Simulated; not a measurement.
# ZrCH3+ (singlet): inputs that go wrong

3 inputs are run for ZrCH3+ (singlet) as typed; the log has to tell whether the result can be used and what must change.

The runs use an electronic-structure code, Gaussian basis; the settings change from run to run.

14 further runs of the same task are left out: 5 that didn't finish, 9 set aside as unsound or not needed.

## (1) The geometry

The geometry is a PBE0/def2-TZVP stationary point (not a proven minimum) of the parent state, kept for this charge and spin. No spin-orbit coupling is included. Elements past krypton take def2 core potentials.

5 atoms, charge 1, spin multiplicity 1.

Atoms are counted from 1 here; the program's logs count them from 0.

Bond lengths: Zr1–C2 2.159 Å, C2–H3 1.100 Å, C2–H4 1.098 Å, C2–H5 1.098 Å. Angles: Zr1–C2–H3 106.5°, Zr1–C2–H4 111.6°, Zr1–C2–H5 111.6°, H3–C2–H4 109.0°, H3–C2–H5 109.0°, H4–C2–H5 109.0°.

## (2) Try 1

in.yaml

```yaml
crystal:
  periodic: [false, false, false]
  atoms:
    - {symbol: Zr, position_ang: [0.000000, 0.000213, 0.316076]}
    - {symbol: C, position_ang: [0.000000, 0.003183, -1.842652]}
    - {symbol: H, position_ang: [-0.000116, -1.051188, -2.157485]}
    - {symbol: H, position_ang: [0.893681, 0.496882, -2.245935]}
    - {symbol: H, position_ang: [-0.893571, 0.497079, -2.245935]}
basis:
  gaussian: {orbitals: def2-SVP}
total_charge: 1
correlation: {method: sc_nevpt2, electrons: outside_noble_gas, active_space: {window: {electrons: 2, orbitals: 2}}}
accuracy: high
magnetization: {spin_polarized: true, initial_magnetization: 0}
```

Started as:

```sh
$ dft run in.yaml --threads 1 --pin off --events-out ev --progress --plain --max-ram 2393MiB
```

Output:

```text
Error: invalid value for `correlation.active_space`: it starts from restricted Hartree–Fock orbitals; set hamiltonian.xc: hf without magnetization.spin_polarized
```

Run time: 0.03 s. Hardware: 1 thread of Arm Neoverse V2, shared host.

What is wrong: The run was refused. An active space is asked on unrestricted orbitals. To mend it, drop spin_polarized: true.

## (3) Try 2

in.yaml

```yaml
crystal:
  periodic: [false, false, false]
  atoms:
    - {symbol: Zr, position_ang: [0.000000, 0.000213, 0.316076]}
    - {symbol: C, position_ang: [0.000000, 0.003183, -1.842652]}
    - {symbol: H, position_ang: [-0.000116, -1.051188, -2.157485]}
    - {symbol: H, position_ang: [0.893681, 0.496882, -2.245935]}
    - {symbol: H, position_ang: [-0.893571, 0.497079, -2.245935]}
basis:
  gaussian: {orbitals: def2-SVP}
total_charge: 1
magnetization: {spin_polarized: false}
correlation: {method: fic_mrcisd_q, electrons: outside_noble_gas}
scf: {lower_state_search: off}
```

Launched as before.

Output:

```text
Error: this correlation method needs an active space: name one as the reference
```

Wall time 0.03 s (1 thread of Arm Neoverse V2, shared host).

**Diagnosis.** The run was refused. This method needs an active space and has none. Fix: add an active_space block.

## (4) Try 3

in.yaml

```yaml
crystal:
  periodic: [false, false, false]
  atoms:
    - {symbol: Zr, position_ang: [0.000000, 0.000213, 0.316076]}
    - {symbol: C, position_ang: [0.000000, 0.003183, -1.842652]}
    - {symbol: H, position_ang: [-0.000116, -1.051188, -2.157485]}
    - {symbol: H, position_ang: [0.893681, 0.496882, -2.245935]}
    - {symbol: H, position_ang: [-0.893571, 0.497079, -2.245935]}
basis:
  gaussian: {orbitals: def2-SVP}
total_charge: 1
correlation: {method: sc_nevpt2, electrons: all, active_space: {window: {electrons: 2, orbitals: 2}, places: [1, 2]}}
accuracy: high
scf: {omitted_lower_state_checks: [cluster_reference]}
```

Same command.

Output:

```text
Error: invalid value for `correlation.active_space`: name one of window, places and ras
```

Wall time 0.03 s (1 thread of Arm Neoverse V2, shared host).

Diagnosis: The run was refused. The active space is defined twice. To mend it, keep one definition.

## (5) How the runs ended

```
try                    level    ended                                              cause    time
  1     NEVPT2(2,2)/def2-SVP  refused  an active space is asked on unrestricted orbitals  0.03 s
  2  'fic_mrcisd_q'/def2-SVP  refused     this method needs an active space and has none  0.03 s
  3     NEVPT2(2,2)/def2-SVP  refused                  the active space is defined twice  0.03 s
```

3 refused.
